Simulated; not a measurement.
# P2W: one candidate structure, part 2 of 2

Where does P2W go from the start given, random cell with space group Pmma (No. 51)?

DFT PBE, scalar-relativistic, plane waves, PAW. The steps go on from the part before.

## 3. Full relaxation

input.yaml reads:

```yaml
crystal:
  lattice:
    - [5.0894539107, 0.0, 0.0]
    - [0.0, 3.2611449903, 0.0]
    - [0.0, 0.0, 5.7320301457]
  atoms:
    - { symbol: P, position: [0.9756843113, 0.5, 0.2916060711] }
    - { symbol: P, position: [0.0243156887, 0.5, 0.7083939289] }
    - { symbol: P, position: [0.5243156887, 0.5, 0.2916060711] }
    - { symbol: P, position: [0.4756843113, 0.5, 0.7083939289] }
    - { symbol: W, position: [0.75, 0.0, 0.9036172827] }
    - { symbol: W, position: [0.25, 0.0, 0.0963827173] }
basis:
  ecutwfc: 420
kpoints:
  mp_grid: { grid: [8, 12, 8] }
hamiltonian:
  xc: pbe
scf:
  occupations: { method: gaussian, width: 0.1 }
output:
  forces: true
  stress: true
  eigenvalues: true
relax:
  adjacent_minimum: "off"
  f_tol: 0.01
  max_steps: 80
  cell: { stress_tol: 0.05 }
```

Launch:

```sh
dft run input.yaml --threads 1 --pin off --max-ram 2560MiB --backend cpu --events-out ev --progress --plain --runs-dir out
```

What it wrote:

```text
Warning: RAYON_NUM_THREADS=1 ignored (pool sized by the plan → 1); use --threads N
Engine: dft, aarch64-unknown-linux-gnu
Pseudopotentials: kind: paw
Pseudopotential: P, paw, valence charge 5, recommended cutoff 420 eV (normal), P.paw
Pseudopotential: W, paw, valence charge 14, recommended cutoff 420 eV (normal), W.paw
Functional definition: PBE
  parameter kappa = 0.804
  parameter beta = 0.06672455060314922
  exchange = pbe_x(kappa = kappa, mu = beta*pi^2/3)
  correlation = pbe_c(beta = beta)
Crystal: 6 atoms, lattice volume = 95.137 Å³
Basis set: ecut = 420 eV, 1861 PW (Γ), exchange–correlation on 72×48×80 points (8 copies of the dense FFT grid, shifted against one another)
Bands: 30, of which v1, the nominal top of the filled ones, is band 24 counted from 1 (23 counted from 0)
Symmetry: 8 space group operations
Space group: Pmma (ITA 51), of the structure as read, at distance tolerance 4.6e-5 Å
k-points: 175 of 768
Non-local potential: P, projectors of the file, l = 0: 2, l = 1: 2, l = 2: 2
Non-local potential: W, projectors of the file, l = 0: 3, l = 1: 2, l = 2: 2, l = 3: 1
PAW form: soft (Blöchl's): semilocal exchange-correlation on the pseudo side does not see the compensation charge
PAW one-centre angular grid: P, 110 points (default); XC on 64 Gauss nodes
PAW one-centre angular grid: W, 590 points (default); XC on 64 Gauss nodes
Initial density: superposition of atomic densities (neutral atoms: chi_scale 0, normalization atom), corrected by the library's trained network
Initial wavefunctions: pseudopotential atomic-orbital guess
Functional: x = pbe(κ = 0.804, μ = 0.2195149727645171), c = pbe(β = 0.06672455060314922)
SCF iter   1: F=—  HF=-23792.180778 eV  |F-HF|=—  |Δ(HF+E_count)|=         —  Δρ=9.23e-3  dr2=7.06e-2  ethr=1.77e-3  ⟨swp⟩=6.3  Hψ=25739  notcnv=0
preconditioner: auto → Kerker (q_TF=auto, 2.434 Å⁻¹)  [metal: Δε(μ)=0.016 eV  Ē_g=7.513 eV  σ=0.100 eV  W_gap=0.09  n_scr=20 (ndim 8)  ℏωp=21.5 eV  f_vac=0.000  D(μ)=2.00/eV (n_scr^D=10)]
SCF iter   2: F=—  HF=-23792.174693 eV  |F-HF|=—  |Δ(HF+E_count)|=   6.09e-3  Δρ=5.31e-3  dr2=2.17e-2  ethr=1.47e-4  ⟨swp⟩=1.0  Hψ=6654  notcnv=0  defer=1
SCF iter   3: F=—  HF=-23792.172428 eV  |F-HF|=—  |Δ(HF+E_count)|=   2.26e-3  Δρ=6.04e-4  dr2=3.47e-4  ethr=4.52e-5  ⟨swp⟩=2.3  Hψ=7465  notcnv=0  defer=1
SCF iter   4: F=—  HF=-23792.172486 eV  |F-HF|=—  |Δ(HF+E_count)|=   5.78e-5  Δρ=1.82e-4  dr2=3.60e-5  ethr=7.23e-7  ⟨swp⟩=2.2  Hψ=7882  notcnv=0  defer=1
SCF iter   5: F=—  HF=-23792.172486 eV  |F-HF|=—  |Δ(HF+E_count)|=   4.00e-7  Δρ=3.98e-5  dr2=2.23e-6  ethr=7.50e-8  ⟨swp⟩=2.1  Hψ=7408  notcnv=0  defer=1
SCF iter   6: F=—  HF=-23792.172487 eV  |F-HF|=—  |Δ(HF+E_count)|=   9.94e-7  Δρ=9.96e-6  dr2=1.40e-7  ethr=4.65e-9  ⟨swp⟩=2.0  Hψ=7489  notcnv=0  defer=2
SCF iter   7: F=-23792.172487 eV  HF=-23792.172487 eV  |F-HF|=5.82e-10  |Δ(HF+E_count)|=   5.65e-8  Δρ=2.24e-6  dr2=8.24e-9  ethr=2.08e-10  ⟨swp⟩=9.0  Hψ=22736  notcnv=0
SCF 1 converged in 7 iterations: F = -23792.172487 eV  dr2 = 8.24e-9
relax step   1: F+E_penalty+E_count = -23792.17248747 eV  Δ(F+E_penalty+E_count) = +0.000e0 eV  max|allowed force component| = 3.149e-1 eV/Å  Δτ_max = 0.0000 Å  P = -0.039 GPa  Ω = 95.137 Å³  (7 SCF iters, dr2 threshold 1.00e-7 eV, accepted)
Crystal: 6 atoms, lattice volume = 94.007 Å³
Basis set: ecut = 420 eV, 1853 PW (Γ), exchange–correlation on 72×48×80 points (8 copies of the dense FFT grid, shifted against one another)
Initial density: handed on by an earlier stage of this run
Initial wavefunctions: those handed on with the density
iter 1 solved again at ethr=8.38e-5 eV; its pass at ethr=3.10e-3 eV (dr2=4.02e-2 eV) is discarded
SCF iter   1: F=—  HF=-23792.179885 eV  |F-HF|=—  |Δ(HF+E_count)|=         —  Δρ=4.29e-3  dr2=4.08e-2  ethr=8.38e-5  ⟨swp⟩=1.1  Hψ=27188  notcnv=0
preconditioner: auto → Kerker (q_TF=auto, 2.439 Å⁻¹)  [metal: Δε(μ)=0.005 eV  Ē_g=7.564 eV  σ=0.100 eV  W_gap=0.03  n_scr=20 (ndim 8)  ℏωp=21.7 eV  f_vac=0.000  D(μ)=1.71/eV (n_scr^D=8)]
SCF iter   2: F=—  HF=-23792.175423 eV  |F-HF|=—  |Δ(HF+E_count)|=   4.46e-3  Δρ=2.30e-3  dr2=1.31e-2  ethr=8.38e-5  ⟨swp⟩=1.0  Hψ=5250  notcnv=0
SCF iter   3: F=—  HF=-23792.173211 eV  |F-HF|=—  |Δ(HF+E_count)|=   2.21e-3  Δρ=3.18e-4  dr2=3.15e-4  ethr=2.73e-5  ⟨swp⟩=2.0  Hψ=6594  notcnv=0
SCF iter   4: F=—  HF=-23792.173170 eV  |F-HF|=—  |Δ(HF+E_count)|=   4.18e-5  Δρ=1.12e-4  dr2=2.01e-5  ethr=6.57e-7  ⟨swp⟩=2.0  Hψ=7428  notcnv=0
SCF iter   5: F=—  HF=-23792.173171 eV  |F-HF|=—  |Δ(HF+E_count)|=   1.02e-6  Δρ=2.66e-5  dr2=1.17e-6  ethr=4.18e-8  ⟨swp⟩=2.2  Hψ=7472  notcnv=0
SCF iter   6: F=-23792.173171 eV  HF=-23792.173171 eV  |F-HF|=3.84e-8  |Δ(HF+E_count)|=   5.56e-7  Δρ=6.26e-6  dr2=4.17e-8  ethr=1.25e-9  ⟨swp⟩=7.1  Hψ=22771  notcnv=0
SCF 2 converged in 6 iterations: F = -23792.173171 eV  dr2 = 4.17e-8
relax step   2: F+E_penalty+E_count = -23792.17317124 eV  Δ(F+E_penalty+E_count) = -6.838e-4 eV  max|allowed force component| = 2.397e-1 eV/Å  Δτ_max = 0.0421 Å  P = +1.324 GPa  Ω = 94.007 Å³  energy of the carried Pulay correction = +2.920e-4 eV  (6 SCF iters, dr2 threshold 6.00e-7 eV, accepted)
Crystal: 6 atoms, lattice volume = 94.711 Å³
iter 1 solved again at ethr=1.99e-5 eV; its pass at ethr=3.10e-3 eV (dr2=9.57e-3 eV) is discarded
SCF iter   1: F=—  HF=-23792.182618 eV  |F-HF|=—  |Δ(HF+E_count)|=         —  Δρ=1.88e-3  dr2=9.31e-3  ethr=1.99e-5  ⟨swp⟩=2.6  Hψ=25853  notcnv=0
preconditioner: auto → Kerker (q_TF=auto, 2.436 Å⁻¹)  [metal: Δε(μ)=0.004 eV  Ē_g=7.540 eV  σ=0.100 eV  W_gap=0.02  n_scr=20 (ndim 8)  ℏωp=21.6 eV  f_vac=0.000  D(μ)=1.90/eV (n_scr^D=8)]
SCF iter   2: F=—  HF=-23792.181643 eV  |F-HF|=—  |Δ(HF+E_count)|=   9.75e-4  Δρ=9.92e-4  dr2=2.91e-3  ethr=1.94e-5  ⟨swp⟩=1.0  Hψ=5250  notcnv=0
SCF iter   3: F=—  HF=-23792.181153 eV  |F-HF|=—  |Δ(HF+E_count)|=   4.90e-4  Δρ=1.59e-4  dr2=9.09e-5  ethr=6.06e-6  ⟨swp⟩=2.0  Hψ=6475  notcnv=0
SCF iter   4: F=—  HF=-23792.181135 eV  |F-HF|=—  |Δ(HF+E_count)|=   1.86e-5  Δρ=6.19e-5  dr2=5.93e-6  ethr=1.89e-7  ⟨swp⟩=2.0  Hψ=7275  notcnv=0
iter 5 did not close the SCF: its close was put off for the readings that it lacked (scf_convergence_deferred on its scf_iter line)
SCF iter   5: F=-23792.181135 eV  HF=-23792.181135 eV  |F-HF|=8.08e-8  |Δ(HF+E_count)|=   4.74e-7  Δρ=1.40e-5  dr2=2.54e-7  ethr=1.24e-8  ⟨swp⟩=2.0  Hψ=7447  notcnv=0
SCF iter   6: F=-23792.181135 eV  HF=-23792.181135 eV  |F-HF|=1.06e-8  |Δ(HF+E_count)|=   1.57e-7  Δρ=3.00e-6  dr2=9.62e-9  ethr=5.30e-10  ⟨swp⟩=3.2  Hψ=19822  notcnv=0
SCF 3 converged in 6 iterations: F = -23792.181135 eV  dr2 = 9.62e-9
relax step   3: F+E_penalty+E_count = -23792.18113545 eV  Δ(F+E_penalty+E_count) = -7.964e-3 eV  max|allowed force component| = 1.218e-2 eV/Å  Δτ_max = 0.0171 Å  P = +0.141 GPa  Ω = 94.711 Å³  energy of the carried Pulay correction = +1.097e-4 eV  (6 SCF iters, dr2 threshold 6.00e-7 eV, accepted)
Crystal: 6 atoms, lattice volume = 94.494 Å³
iter 1 solved again at ethr=1.09e-6 eV; its pass at ethr=3.10e-3 eV (dr2=5.22e-4 eV) is discarded
SCF iter   1: F=—  HF=-23792.181853 eV  |F-HF|=—  |Δ(HF+E_count)|=         —  Δρ=6.22e-4  dr2=5.76e-4  ethr=1.09e-6  ⟨swp⟩=3.1  Hψ=27785  notcnv=0
preconditioner: auto → Kerker (q_TF=auto, 2.437 Å⁻¹)  [metal: Δε(μ)=0.005 eV  Ē_g=7.542 eV  σ=0.100 eV  W_gap=0.03  n_scr=20 (ndim 8)  ℏωp=21.6 eV  f_vac=0.000  D(μ)=1.90/eV (n_scr^D=8)]
SCF iter   2: F=—  HF=-23792.181785 eV  |F-HF|=—  |Δ(HF+E_count)|=   6.83e-5  Δρ=3.49e-4  dr2=1.92e-4  ethr=1.09e-6  ⟨swp⟩=1.0  Hψ=5251  notcnv=0
SCF iter   3: F=—  HF=-23792.181751 eV  |F-HF|=—  |Δ(HF+E_count)|=   3.41e-5  Δρ=4.27e-5  dr2=4.31e-6  ethr=4.00e-7  ⟨swp⟩=2.1  Hψ=6993  notcnv=0
iter 4 did not close the SCF: its close was put off for the readings that it lacked (scf_convergence_deferred on its scf_iter line)
SCF iter   4: F=-23792.181750 eV  HF=-23792.181750 eV  |F-HF|=5.17e-8  |Δ(HF+E_count)|=   9.66e-7  Δρ=1.35e-5  dr2=2.38e-7  ethr=8.97e-9  ⟨swp⟩=2.0  Hψ=7412  notcnv=0
iter 5 did not close the SCF: its close was put off for the readings that it lacked (scf_convergence_deferred on its scf_iter line)
SCF iter   5: F=-23792.181750 eV  HF=-23792.181750 eV  |F-HF|=2.90e-9  |Δ(HF+E_count)|=   5.00e-9  Δρ=3.29e-6  dr2=2.35e-8  ethr=4.96e-10  ⟨swp⟩=2.5  Hψ=8116  notcnv=0
SCF iter   6: F=-23792.181750 eV  HF=-23792.181750 eV  |F-HF|=5.86e-10  |Δ(HF+E_count)|=   5.14e-9  Δρ=8.98e-7  dr2=9.77e-10  ethr=4.90e-11  ⟨swp⟩=2.0  Hψ=15121  notcnv=0
SCF 4 converged in 6 iterations: F = -23792.181750 eV  dr2 = 9.77e-10
relax step   4: F+E_penalty+E_count = -23792.18174966 eV  Δ(F+E_penalty+E_count) = -6.142e-4 eV  max|allowed force component| = 3.914e-2 eV/Å  Δτ_max = 0.0047 Å  P = +0.402 GPa  Ω = 94.494 Å³  energy of the carried Pulay correction = +1.658e-4 eV  (6 SCF iters, dr2 threshold 6.00e-7 eV, accepted)
Crystal: 6 atoms, lattice volume = 94.690 Å³
iter 1 solved again at ethr=4.11e-7 eV; its pass at ethr=3.10e-3 eV (dr2=1.97e-4 eV) is discarded
SCF iter   1: F=—  HF=-23792.182255 eV  |F-HF|=—  |Δ(HF+E_count)|=         —  Δρ=5.11e-4  dr2=2.14e-4  ethr=4.11e-7  ⟨swp⟩=2.9  Hψ=26599  notcnv=0
preconditioner: auto → Kerker (q_TF=auto, 2.436 Å⁻¹)  [metal: Δε(μ)=0.020 eV  Ē_g=7.528 eV  σ=0.100 eV  W_gap=0.11  n_scr=20 (ndim 8)  ℏωp=21.6 eV  f_vac=0.000  D(μ)=1.90/eV (n_scr^D=8)]
SCF iter   2: F=—  HF=-23792.182223 eV  |F-HF|=—  |Δ(HF+E_count)|=   3.23e-5  Δρ=2.92e-4  dr2=6.90e-5  ethr=4.11e-7  ⟨swp⟩=1.0  Hψ=5251  notcnv=0
SCF iter   3: F=—  HF=-23792.182209 eV  |F-HF|=—  |Δ(HF+E_count)|=   1.34e-5  Δρ=3.22e-5  dr2=1.28e-6  ethr=1.44e-7  ⟨swp⟩=2.4  Hψ=7696  notcnv=0
iter 4 did not close the SCF: its close was put off for the readings that it lacked (scf_convergence_deferred on its scf_iter line)
SCF iter   4: F=-23792.182209 eV  HF=-23792.182209 eV  |F-HF|=2.94e-8  |Δ(HF+E_count)|=   1.35e-9  Δρ=9.89e-6  dr2=9.62e-8  ethr=2.66e-9  ⟨swp⟩=2.0  Hψ=7366  notcnv=0
iter 5 did not close the SCF: its close was put off for the readings that it lacked (scf_convergence_deferred on its scf_iter line)
SCF iter   5: F=-23792.182209 eV  HF=-23792.182209 eV  |F-HF|=1.79e-9  |Δ(HF+E_count)|=   4.98e-8  Δρ=2.24e-6  dr2=9.61e-9  ethr=2.00e-10  ⟨swp⟩=2.0  Hψ=7378  notcnv=0
SCF iter   6: F=-23792.182209 eV  HF=-23792.182209 eV  |F-HF|=1.56e-10  |Δ(HF+E_count)|=   5.34e-9  Δρ=6.46e-7  dr2=9.29e-10  ethr=2.00e-11  ⟨swp⟩=1.8  Hψ=14376  notcnv=0
SCF 5 converged in 6 iterations: F = -23792.182209 eV  dr2 = 9.29e-10
relax step   5: F+E_penalty+E_count = -23792.18220949 eV  Δ(F+E_penalty+E_count) = -4.598e-4 eV  max|allowed force component| = 6.562e-3 eV/Å  Δτ_max = 0.0040 Å  P = +0.006 GPa  Ω = 94.690 Å³  energy of the carried Pulay correction = +1.151e-4 eV  (6 SCF iters, dr2 threshold 6.00e-7 eV, accepted)
Initial wavefunctions: pseudopotential atomic-orbital guess (no wavefunctions were taken with the density)
iter 1 solved again at ethr=3.19e-7 eV; its pass at ethr=3.10e-3 eV (dr2=1.53e-4 eV) is discarded
SCF iter   1: F=—  HF=-23792.182104 eV  |F-HF|=—  |Δ(HF+E_count)|=         —  Δρ=3.23e-5  dr2=4.88e-8  ethr=3.19e-7  ⟨swp⟩=3.1  Hψ=38319  notcnv=0
eigensolver tolerance schedule: the retry pair's looser diagonalisation over-reported the residual by 3134.66 of it (diagonalisation noise at 0.48 of the residual, at the tolerance the schedule requests for it); recorded, not acted on — ethr = c·dr2/N_el stays at c = 1.0e-1
preconditioner: auto → Kerker (q_TF=auto, 2.436 Å⁻¹)  [metal: Δε(μ)=0.019 eV  Ē_g=7.529 eV  σ=0.100 eV  W_gap=0.11  n_scr=20 (ndim 8)  ℏωp=21.6 eV  f_vac=0.000  D(μ)=1.90/eV (n_scr^D=8)]
SCF iter   2: F=—  HF=-23792.182103 eV  |F-HF|=—  |Δ(HF+E_count)|=   1.06e-6  Δρ=1.65e-5  dr2=1.29e-8  ethr=1.02e-10  ⟨swp⟩=3.4  Hψ=12059  notcnv=0
SCF iter   3: F=—  HF=-23792.182104 eV  |F-HF|=—  |Δ(HF+E_count)|=   9.08e-7  Δρ=6.57e-7  dr2=1.72e-10  ethr=2.69e-11  ⟨swp⟩=2.8  Hψ=9663  notcnv=0
iter 4 did not close the SCF: its close was put off for the readings that it lacked (scf_convergence_deferred on its scf_iter line)
SCF iter   4: F=-23792.182104 eV  HF=-23792.182104 eV  |F-HF|=5.46e-11  |Δ(HF+E_count)|=  2.66e-10  Δρ=2.26e-7  dr2=5.08e-11  ethr=1.00e-12  ⟨swp⟩=1.0  Hψ=5250  notcnv=0
iter 5 did not close the SCF: its close was put off for the readings that it lacked (scf_convergence_deferred on its scf_iter line)
SCF iter   5: F=-23792.182104 eV  HF=-23792.182104 eV  |F-HF|=7.28e-12  |Δ(HF+E_count)|=  5.46e-11  Δρ=5.10e-8  dr2=6.41e-12  ethr=1.00e-12  ⟨swp⟩=1.0  Hψ=5250  notcnv=0
iter 6 did not close the SCF: its close was put off for the readings that it lacked (scf_convergence_deferred on its scf_iter line)
SCF iter   6: F=-23792.182104 eV  HF=-23792.182104 eV  |F-HF|=7.28e-12  |Δ(HF+E_count)|=    0.00e0  Δρ=1.43e-8  dr2=2.13e-13  ethr=1.00e-12  ⟨swp⟩=1.0  Hψ=5250  notcnv=0
iter 7 did not close the SCF: its close was put off for the readings that it lacked (scf_convergence_deferred on its scf_iter line)
SCF iter   7: F=-23792.182104 eV  HF=-23792.182104 eV  |F-HF|=2.18e-11  |Δ(HF+E_count)|=  7.28e-12  Δρ=3.49e-9  dr2=9.44e-15  ethr=1.00e-12  ⟨swp⟩=1.0  Hψ=5250  notcnv=0
SCF iter   8: F=-23792.182104 eV  HF=-23792.182104 eV  |F-HF|=3.64e-12  |Δ(HF+E_count)|=  1.09e-11  Δρ=8.76e-10  dr2=5.97e-16  ethr=1.00e-12  ⟨swp⟩=1.8  Hψ=11622  notcnv=0
SCF 6 converged in 8 iterations: F = -23792.182104 eV  dr2 = 5.97e-16
relax step   6: F+E_penalty+E_count = -23792.18210352 eV  Δ(F+E_penalty+E_count) = +1.060e-4 eV  max|allowed force component| = 6.579e-3 eV/Å  Δτ_max = 0.0000 Å  P = +0.005 GPa  Ω = 94.690 Å³  stress off target by 3.67e-2 GPa  SCF on the basis re-selected at this cell (its energy is not comparable with the rows above)  (8 SCF iters)
basis re-selected at this cell: Δ(F+E_penalty+E_count) = +1.060e-4 eV, ΔP = -0.001 GPa vs the last step (what re-selecting the basis moved, of the pressure what is left beyond the Pulay correction that the steps carried, after the strain that the cell walked since its last selection, with what the two solves' SCF thresholds leave and, on support functions, any second-order correction that the steps lacked; it is no measure of the basis error at this ecutwfc). This SCF's stress stands 3.67e-2 GPa from its target on what of the cell is left free (relax.cell.stress_tol is 5.00e-2 GPa) and its largest allowed force component is 6.58e-3 eV/Å (relax.f_tol is 1.00e-2 eV/Å): within both
SCF converged after 8 iterations
Free energy (F): -23792.182104 eV
Harris-Foulkes:  -23792.182104 eV  (|F-HF|=3.64e-12)
Internal energy: -23792.172598 eV  (E = F + TS)
E sigma→0 (E₀):  -23792.177351 eV
Entropy (-TS):   -0.009506 eV (-1.584 meV/atom)
Fermi energy:    14.102313 eV
--- Per-component energies (eV) ---
  E_band       = -253.169125
  E_kinetic    = 1191.710399
  E_local      = -2553.418755  (includes V_loc(G=0)·N_el)
  E_nonlocal   = 135.410082
  E_hartree    = 989.932923
  E_xc         = -783.245776
  E_vxc        = -725.496099  (∫ρ·V_xc dr)
  E_paw        = -19402.920871  (= ΣΔE_a)
  E_vpaw       = -281.240484  (= ΣTr[D̂ρ^β])
  E_aug_tail   = -0.000114  (compensation charges beyond the density's cutoff)
  E_ewald      = -3369.640485
  E_smearing   = -0.009506  (= −TS)
  E_closure    = 0.000000  (closes the sum)
  Σ components = -23792.182104   (vs F -23792.182104, Δ=0.00e0)
--- Forces (eV/Å), atoms counted from 1 ---
  atom   1  P     -0.00077036    -0.00000000     0.00657945
  atom   2  P      0.00077036     0.00000000    -0.00657945
  atom   3  P      0.00077036     0.00000000     0.00657945
  atom   4  P     -0.00077036    -0.00000000    -0.00657945
  atom   5  W      0.00000000    -0.00000000     0.00489840
  atom   6  W      0.00000000     0.00000000    -0.00489840
  max |Σ_I F_I| component: 6.94e-18 eV/Å
--- Stress (GPa, compression-positive) ---
        0.014693      -0.000000      -0.000000
       -0.000000       0.036055       0.000000
       -0.000000       0.000000      -0.036728
  P = ⅓ Tr σ = 0.0047 GPa (0.047 kbar)
--- Band table (eV; the first three rows and the last of 175) ---
  k-point 0: bands = ["-59.7480", "-59.6941", "-24.3092", "-24.1223", "-24.0625", "-24.0349", "-24.0332", "-23.6031", "-0.8343", "2.0859", "3.6556", "5.7235", "5.8106", "5.9249", "8.2858", "9.9489", "11.0098", "11.2295", "11.5527", "12.0576", "12.2033", "12.6570", "13.5606", "13.7357", "14.0851", "14.2535", "16.3850", "17.3246", "18.0749", "18.3588"]
  k-point 1: bands = ["-59.7480", "-59.6941", "-24.3091", "-24.1222", "-24.0625", "-24.0350", "-24.0332", "-23.6031", "-0.7674", "1.8781", "3.6542", "5.7059", "5.7772", "6.3085", "8.1298", "10.0619", "11.0278", "11.1491", "11.3834", "11.9662", "12.4342", "12.8072", "13.3857", "13.6754", "14.1601", "14.2531", "16.4725", "17.0494", "18.1482", "18.2264"]
  k-point 2: bands = ["-59.7480", "-59.6941", "-24.3091", "-24.1222", "-24.0624", "-24.0352", "-24.0332", "-23.6031", "-0.5713", "1.3960", "3.6506", "5.6652", "5.9320", "7.0141", "7.7741", "10.3759", "11.0515", "11.0735", "11.1426", "11.4621", "12.8308", "12.9450", "13.2850", "13.5330", "14.2646", "14.3549", "16.4670", "16.6870", "17.8691", "18.3151"]
  k-point 174: bands = ["-59.7146", "-59.7146", "-24.2765", "-24.2765", "-24.1449", "-24.1449", "-23.8166", "-23.8166", "1.7531", "1.7531", "3.8637", "3.8637", "8.1707", "8.1707", "8.9780", "8.9780", "9.3854", "9.3854", "10.3954", "10.3954", "12.5334", "12.5334", "13.0966", "13.0966", "14.8994", "14.8994", "15.5340", "15.5340", "16.7673", "16.7673"]
--- Relaxed structure (5 steps of the walk, 5 accepted, 1 SCFs on fresh bases) ---
  F+E_penalty+E_count = -23792.18210352 eV   max|allowed force component| = 6.579e-3 eV/Å   (the final SCF, on the basis selected at the relaxed cell)
  cell:  # Å, volume = 94.6901 Å³
    - [5.122523360233086, 0.0, 0.0]
    - [0.0, 3.2461105822745115, 0.0]
    - [0.0, 0.0, 5.694522529882238]
  atoms:
    - { symbol: P, position: [0.9751151502102918, 0.49999999999999994, 0.2898347378738473] }
    - { symbol: P, position: [0.024884849789708112, 0.49999999999999994, 0.7101652621261526] }
    - { symbol: P, position: [0.5248848497897081, 0.49999999999999994, 0.2898347378738473] }
    - { symbol: P, position: [0.47511515021029194, 0.49999999999999994, 0.7101652621261526] }
    - { symbol: W, position: [0.75, 0.0, 0.9091947455991317] }
    - { symbol: W, position: [0.25, 0.0, 0.09080525440086805] }
```

Wall time 2.6 min (1 thread of Arm Neoverse V2, shared host); peak memory 0.62 GiB.

Relaxation path:

```
step  energy from step 1 (eV/cell)  largest force component (eV/Å)  pressure (GPa)  volume (Å³)
   1                        0.0000                          0.3149           -0.04        95.14
   2                       -0.0007                          0.2397            1.32        94.01
   3                       -0.0086                          0.0122            0.14        94.71
   4                       -0.0093                          0.0391            0.40        94.49
   5                       -0.0097                          0.0066            0.01        94.69
   6                       -0.0096                          0.0066            0.00        94.69
```

Step 1 is the start. Step 6 repeats the geometry before it on a plane-wave basis chosen anew for that cell, so its energy need not be comparable with the rows above.

|  | before | after | change |
| --- | --- | --- | --- |
| a (Å) | 5.089 | 5.123 | +0.6 % |
| b (Å) | 3.261 | 3.246 | -0.5 % |
| c (Å) | 5.732 | 5.695 | -0.7 % |
| volume (Å³/atom) | 15.86 | 15.78 | -0.5 % |
| shortest distance (Å) | 2.297 | 2.306 | +0.4 % |
| space group (0.01 Å) | Pmma | Pmma | same |

Forces and stress were held to the start's 8 operations: a distortion of lower symmetry was not tested.

## 4. Results

This closing draws on all 2 parts. Changes of volume or cell count from the first structure of part 1.

Formation energies count from the elements, computed with the same settings in runs not shown here.

```
                          quantity                                                                      value
                              cell  a = 5.123 Å, b = 3.246 Å, c = 5.695 Å, α = 90.00°, β = 90.00°, γ = 90.00°
                       space group                                                              Pmma (No. 51)
                            volume                                                              15.78 Å³/atom
                   gap on the mesh                                                               none (metal)
formation energy from the elements                                                             +0.028 eV/atom
```

The space group stayed Pmma, and from the first guess the volume went from 18.30 to 15.78 Å³/atom. The formation energy of +0.03 eV/atom is positive, so the elements lie lower than this structure; another structure of the compound can lie lower. Spin-orbit coupling is left out for W.
